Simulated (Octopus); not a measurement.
# SnNH3Cl (SMILES [NH2][SnH][Cl]), step by step, part 2 of 3

Octopus 16.4. Earlier steps stand in the parts before.

## 3. The singlet cation: energy and gradient at PW92 LDA (scalar, in the pseudopotentials, pseudodojo_lda potentials, box margin 3.5 angstrom, extra states 0, grid spacing 0.17 angstrom, mix field default) (run 2)

geometry.xyz

```xyz
6

N     -0.567817     0.209100    -0.879317
Sn     0.069483    -0.447200     0.938083
Cl     2.389383    -0.586300     0.572583
H     -0.151217    -0.281500    -1.661817
H     -1.572117     0.228400    -1.011017
H     -0.167717     0.877500     2.041483
```

Launch:

```bash
$ OMP_NUM_THREADS=1 octopus > gs.log
```

The program printed:

```text
Version                : 16.4
************************** Calculation Mode **************************
Input: [CalculationMode = gs]
Input: [SpinComponents = unpolarized]
******************************* Space ********************************
Octopus will run in 3 dimension(s).
Octopus will treat the system as periodic in 0 dimension(s).
Input: [AllElectronType = no]
Input: [PseudopotentialSet = pseudodojo_lda]
Reading Coordinates from geometry.xyz
****************************** Species *******************************
  Species 'N'
    type             : pseudopotential
    file format      : UPF2
    valence charge   : 5.0
    atomic number    :   7
    form on file     : kleinman-bylander
    lmax             : 1
    llocal           : -1
    projectors per l : 2
    total projectors : 4
    application form : kleinman-bylander
    orbitals         :  4
    bound orbitals   :  4
  Species 'Sn'
    type             : pseudopotential
    file format      : UPF2
    valence charge   : 14.0
    atomic number    :  50
    form on file     : kleinman-bylander
    lmax             : 2
    llocal           : -1
    projectors per l : 2
    total projectors : 6
    application form : kleinman-bylander
    orbitals         :  9
    bound orbitals   :  9
  Species 'Cl'
    type             : pseudopotential
    file format      : UPF2
    valence charge   : 7.0
    atomic number    :  17
    form on file     : kleinman-bylander
    lmax             : 2
    llocal           : -1
    projectors per l : 2
    total projectors : 6
    application form : kleinman-bylander
    orbitals         :  4
    bound orbitals   :  4
  Species 'H'
    type             : pseudopotential
    file format      : UPF2
    valence charge   : 1.0
    atomic number    :   1
    form on file     : kleinman-bylander
    lmax             : 1
    llocal           : -1
    projectors per l : 2
    total projectors : 4
    application form : kleinman-bylander
    orbitals         :  1
    bound orbitals   :  1
***************************** Symmetries *****************************
Symmetry elements :
Symmetry group    : C1
Input: [CurvMethod = curv_affine]
Input: [DerivativesStencil = stencil_star]
Input: [SmearingFunction = semiconducting]
Input: [SymmetrizeDensity = no]
******************************* States *******************************
Total electronic charge  =       28.000
Number of states         =       14
States block-size        =        4
************************** Parallelization ***************************
Info: Octopus will run in *serial*
******************************** Grid ********************************
Simulation Box:
  Type = minimum
  Radius  [A] =   3.500
Main mesh:
  Spacing [A] = ( 0.170, 0.170, 0.170)    volume/point [A^3] =      0.00491
  # inner mesh =      92537
  # total mesh =     132707
  Grid Cutoff [eV] =  1301.142306    Grid Cutoff [Ry] =    95.632204
Input: [StatesPack = yes]
Input: [StatesOrthogonalization = cholesky_serial]
Info: the XCFunctional has been selected to match the pseudopotentials
      used in the calculation.
**************************** Theory Level ****************************
Input: [TheoryLevel = kohn_sham]
Exchange-correlation:
  Exchange
    Slater exchange (LDA)
  Correlation
    Perdew & Wang (LDA)
****************************** Hartree *******************************
Input: [DressedOrbitals = no]
The chosen Poisson solver is 'interpolating scaling functions'
Input: [FilterPotentials = filter_TS]
Info: Pseudopotential for N
  Radii for localized parts:
    local part     =  1.2 A
    non-local part =  1.1 A
    orbitals       =  4.2 A
Info: Pseudopotential for Sn
  Radii for localized parts:
    local part     =  1.3 A
    non-local part =  1.6 A
    orbitals       =  6.1 A
Info: Pseudopotential for Cl
  Radii for localized parts:
    local part     =  1.2 A
    non-local part =  1.3 A
    orbitals       =  4.2 A
Info: Pseudopotential for H
  Radii for localized parts:
    local part     =  1.0 A
    non-local part =  0.8 A
    orbitals       =  4.6 A
Input: [RelativisticCorrection = non_relativistic]
Input: [DFTULevel = dft_u_none]
Input: [MagneticConstrain = 0]
****************** Approximate memory requirements *******************
Mesh
  global  :       1.0 MiB
  local   :       4.0 MiB
  total   :       5.1 MiB
States
  real    :      14.2 MiB (par_kpoints + par_states + par_domains)
  complex :      28.3 MiB (par_kpoints + par_states + par_domains)
Info: Generating external potential
      done.
Input: [InteractionTiming = timing_exact]
Info: Octopus initialization completed.
Info: Starting calculation mode.
Info: Allocating ground state wave-functions
      Block       1 contains       4 states:       1 -       4
      Block       2 contains       4 states:       5 -       8
      Block       3 contains       4 states:       9 -      12
      Block       4 contains       2 states:      13 -      14
Info: Ground-state allocation done.
**************************** Eigensolver *****************************
Input: [Eigensolver = cg]
Input: [Preconditioner = pre_filter]
Input: [PreconditionerFilterFactor = 0.5000]
Input: [SubspaceDiagonalization = standard]
Input: [MixField = potential] (what to mix during SCF cycles)
Input: [MixingScheme = broyden]
Info: Mixing uses    4 steps and restarts after   20 steps.
Input: [LCAOStart = lcao_states]
Input: [LCAOScaleFactor = 1.000]
Input: [LCAOMaximumOrbitalRadius = 10.58 A]
Info: Double-precision storage for     6 extra orbitals will be allocated.
Info: Unnormalized total charge =     28.985220
Info: Renormalized total charge =     28.000000
Info: Setting up Hamiltonian.
Info: Performing initial LCAO calculation with     20 orbitals.
Info: Getting Hamiltonian matrix elements.
Eigenvalues [eV]
 #st  Spin   Eigenvalue      Occupation
   1   --   -38.813701       2.000000
   2   --   -38.636421       2.000000
   3   --   -38.483155       2.000000
   4   --   -38.423696       2.000000
   5   --   -38.371620       2.000000
   6   --   -33.005727       2.000000
   7   --   -29.228253       2.000000
   8   --   -23.140541       2.000000
   9   --   -22.974240       2.000000
  10   --   -19.542186       2.000000
  11   --   -18.920575       2.000000
  12   --   -16.894946       2.000000
  13   --   -16.360737       2.000000
  14   --   -16.259926       2.000000
Info: Ground-state restart information will be written to 'restart/gs'.
Info: SCF using real wavefunctions.
Info: Starting SCF iteration.
*********************** SCF CYCLE ITER #    1 ************************
 etot  = -3.15076495E+03 abs_ev   =  9.68E+00 rel_ev   =  1.23E-02
 ediff =        1.16E+02 abs_dens =  5.45E+00 rel_dens =  1.95E-01
Converged eigenvectors: 0
#  State  Eigenvalue [eV]  Occupation    Error
      1      -38.872668    2.000000   ( 1.7E-02)
      2      -38.680779    2.000000   ( 2.2E-02)
      3      -38.528593    2.000000   ( 1.6E-02)
      4      -38.462948    2.000000   ( 1.5E-02)
      5      -38.412047    2.000000   ( 1.5E-02)
      6      -33.712385    2.000000   ( 8.6E-02)
      7      -29.340325    2.000000   ( 2.9E-02)
      8      -24.287227    2.000000   ( 1.1E-01)
      9      -23.630373    2.000000   ( 7.9E-02)
     10      -19.991776    2.000000   ( 5.8E-02)
     11      -19.333694    2.000000   ( 5.7E-02)
     12      -17.551314    2.000000   ( 6.3E-02)
     13      -16.602591    2.000000   ( 3.8E-02)
     14      -16.490863    2.000000   ( 3.5E-02)
                                                                     ^
*********************** SCF CYCLE ITER #    2 ************************
 etot  = -3.01428555E+03 abs_ev   =  7.35E+01 rel_ev   =  1.03E-01
 ediff =        5.02E+00 abs_dens =  2.46E+00 rel_dens =  8.80E-02
Converged eigenvectors: 0
#  State  Eigenvalue [eV]  Occupation    Error
      1      -36.925586    2.000000   ( 1.2E-02)
      2      -36.860552    2.000000   ( 2.1E-02)
      3      -36.747861    2.000000   ( 1.2E-02)
      4      -36.684099    2.000000   ( 1.2E-02)
      5      -36.616027    2.000000   ( 1.3E-02)
      6      -28.389866    2.000000   ( 3.7E-02)
      7      -27.258636    2.000000   ( 1.2E-02)
      8      -21.011997    2.000000   ( 5.7E-02)
      9      -19.370123    2.000000   ( 3.1E-02)
     10      -17.006628    2.000000   ( 7.1E-02)
     11      -16.459883    2.000000   ( 1.3E-02)
     12      -15.043489    2.000000   ( 5.1E-02)
     13      -14.635620    2.000000   ( 1.3E-02)
     14      -14.143604    2.000000   ( 5.9E-02)
                                                                     ^
[eigenvalue tables of the cycles between left out]
*********************** SCF CYCLE ITER #    3 ************************
 etot  = -2.94816351E+03 abs_ev   =  3.62E+01 rel_ev   =  5.35E-02
 ediff =        2.43E+00 abs_dens =  8.49E-01 rel_dens =  3.03E-02
*********************** SCF CYCLE ITER #    4 ************************
 etot  = -2.93148800E+03 abs_ev   =  1.80E+01 rel_ev   =  2.72E-02
 ediff =        6.13E-01 abs_dens =  9.89E-01 rel_dens =  3.53E-02
*********************** SCF CYCLE ITER #    5 ************************
 etot  = -2.90817036E+03 abs_ev   =  1.18E+01 rel_ev   =  1.82E-02
 ediff =        8.57E-01 abs_dens =  3.94E-01 rel_dens =  1.41E-02
*********************** SCF CYCLE ITER #    6 ************************
 etot  = -2.90675739E+03 abs_ev   =  8.50E-01 rel_ev   =  1.31E-03
 ediff =        5.19E-02 abs_dens =  3.41E-01 rel_dens =  1.22E-02
*********************** SCF CYCLE ITER #    7 ************************
 etot  = -2.90479627E+03 abs_ev   =  1.56E+00 rel_ev   =  2.41E-03
 ediff =        7.21E-02 abs_dens =  7.14E-02 rel_dens =  2.55E-03
*********************** SCF CYCLE ITER #    8 ************************
 etot  = -2.90560413E+03 abs_ev   =  2.06E-01 rel_ev   =  3.18E-04
 ediff =        2.97E-02 abs_dens =  7.34E-02 rel_dens =  2.62E-03
*********************** SCF CYCLE ITER #    9 ************************
 etot  = -2.90612614E+03 abs_ev   =  2.60E-02 rel_ev   =  4.02E-05
 ediff =        1.92E-02 abs_dens =  4.65E-02 rel_dens =  1.66E-03
*********************** SCF CYCLE ITER #   10 ************************
 etot  = -2.90585322E+03 abs_ev   =  2.56E-02 rel_ev   =  3.96E-05
 ediff =        1.00E-02 abs_dens =  1.90E-02 rel_dens =  6.79E-04
*********************** SCF CYCLE ITER #   11 ************************
 etot  = -2.90587683E+03 abs_ev   =  8.57E-02 rel_ev   =  1.32E-04
 ediff =        8.68E-04 abs_dens =  6.25E-03 rel_dens =  2.23E-04
*********************** SCF CYCLE ITER #   12 ************************
 etot  = -2.90593081E+03 abs_ev   =  2.81E-02 rel_ev   =  4.34E-05
 ediff =        1.98E-03 abs_dens =  1.26E-03 rel_dens =  4.48E-05
*********************** SCF CYCLE ITER #   13 ************************
 etot  = -2.90596946E+03 abs_ev   =  9.40E-03 rel_ev   =  1.45E-05
 ediff =        1.42E-03 abs_dens =  2.04E-03 rel_dens =  7.28E-05
*********************** SCF CYCLE ITER #   14 ************************
 etot  = -2.90597514E+03 abs_ev   =  3.65E-03 rel_ev   =  5.64E-06
 ediff =        2.09E-04 abs_dens =  3.99E-04 rel_dens =  1.43E-05
*********************** SCF CYCLE ITER #   15 ************************
 etot  = -2.90597359E+03 abs_ev   =  2.63E-04 rel_ev   =  4.07E-07
 ediff =        5.73E-05 abs_dens =  1.28E-04 rel_dens =  4.56E-06
*********************** SCF CYCLE ITER #   16 ************************
 etot  = -2.90597428E+03 abs_ev   =  2.41E-05 rel_ev   =  3.72E-08
 ediff =        2.56E-05 abs_dens =  3.41E-04 rel_dens =  1.22E-05
*********************** SCF CYCLE ITER #   17 ************************
 etot  = -2.90596735E+03 abs_ev   =  5.59E-04 rel_ev   =  8.63E-07
 ediff =        2.55E-04 abs_dens =  5.60E-04 rel_dens =  2.00E-05
*********************** SCF CYCLE ITER #   18 ************************
 etot  = -2.90596800E+03 abs_ev   =  1.55E-03 rel_ev   =  2.40E-06
 ediff =        2.39E-05 abs_dens =  3.06E-04 rel_dens =  1.09E-05
*********************** SCF CYCLE ITER #   19 ************************
 etot  = -2.90596511E+03 abs_ev   =  4.56E-05 rel_ev   =  7.04E-08
 ediff =        1.06E-04 abs_dens =  2.06E-04 rel_dens =  7.37E-06
*********************** SCF CYCLE ITER #   20 ************************
 etot  = -2.90596486E+03 abs_ev   =  5.40E-04 rel_ev   =  8.35E-07
 ediff =        9.22E-06 abs_dens =  9.38E-05 rel_dens =  3.35E-06
*********************** SCF CYCLE ITER #   21 ************************
 etot  = -2.90596512E+03 abs_ev   =  9.43E-05 rel_ev   =  1.46E-07
 ediff =        9.72E-06 abs_dens =  2.02E-05 rel_dens =  7.22E-07
Converged eigenvectors: 0
#  State  Eigenvalue [eV]  Occupation    Error
      1      -33.120438    2.000000   ( 1.8E-07)
      2      -33.111938    2.000000   ( 1.2E-07)
      3      -32.964365    2.000000   ( 2.2E-07)
      4      -32.905465    2.000000   ( 3.6E-07)
      5      -32.866348    2.000000   ( 6.1E-07)
      6      -27.072183    2.000000   ( 2.1E-07)
      7      -25.387828    2.000000   ( 2.4E-07)
      8      -18.930268    2.000000   ( 3.5E-07)
      9      -18.092644    2.000000   ( 1.3E-07)
     10      -15.272072    2.000000   ( 1.0E-06)
     11      -14.561503    2.000000   ( 4.8E-07)
     12      -13.605516    2.000000   ( 2.5E-06)
     13      -12.970880    2.000000   ( 5.5E-07)
     14      -12.865625    2.000000   ( 3.5E-07)
                                                                     ^
*********************** SCF CYCLE ITER #   22 ************************
 etot  = -2.90596515E+03 abs_ev   =  1.77E-05 rel_ev   =  2.73E-08
 ediff =        9.01E-07 abs_dens =  1.44E-05 rel_dens =  5.14E-07
Converged eigenvectors: 2
#  State  Eigenvalue [eV]  Occupation    Error
      1      -33.120433    2.000000   ( 9.0E-08)
      2      -33.111931    2.000000   ( 7.6E-08)
      3      -32.964359    2.000000   ( 1.0E-07)
      4      -32.905458    2.000000   ( 3.1E-07)
      5      -32.866341    2.000000   ( 5.2E-07)
      6      -27.072184    2.000000   ( 7.1E-08)
      7      -25.387840    2.000000   ( 8.8E-08)
      8      -18.930266    2.000000   ( 1.1E-07)
      9      -18.092645    2.000000   ( 8.5E-08)
     10      -15.272072    2.000000   ( 4.8E-07)
     11      -14.561506    2.000000   ( 2.5E-07)
     12      -13.605520    2.000000   ( 4.2E-07)
     13      -12.970889    2.000000   ( 3.2E-07)
     14      -12.865634    2.000000   ( 1.3E-07)
                                                                     ^
Info: SCF converged in   22 iterations
** Warning:
**   Some of the states are not fully converged!
Info: Number of matrix-vector products:       4996
Octopus emitted 1 warning.
```

Wall time 43 s (1 thread of Intel Xeon Platinum 8375C at 2.90GHz (Ice Lake), shared host); peak memory 0.12 GiB.

Run 3 isn't shown in full; the table further down has it.

(Part 2 of 3 ends here.)
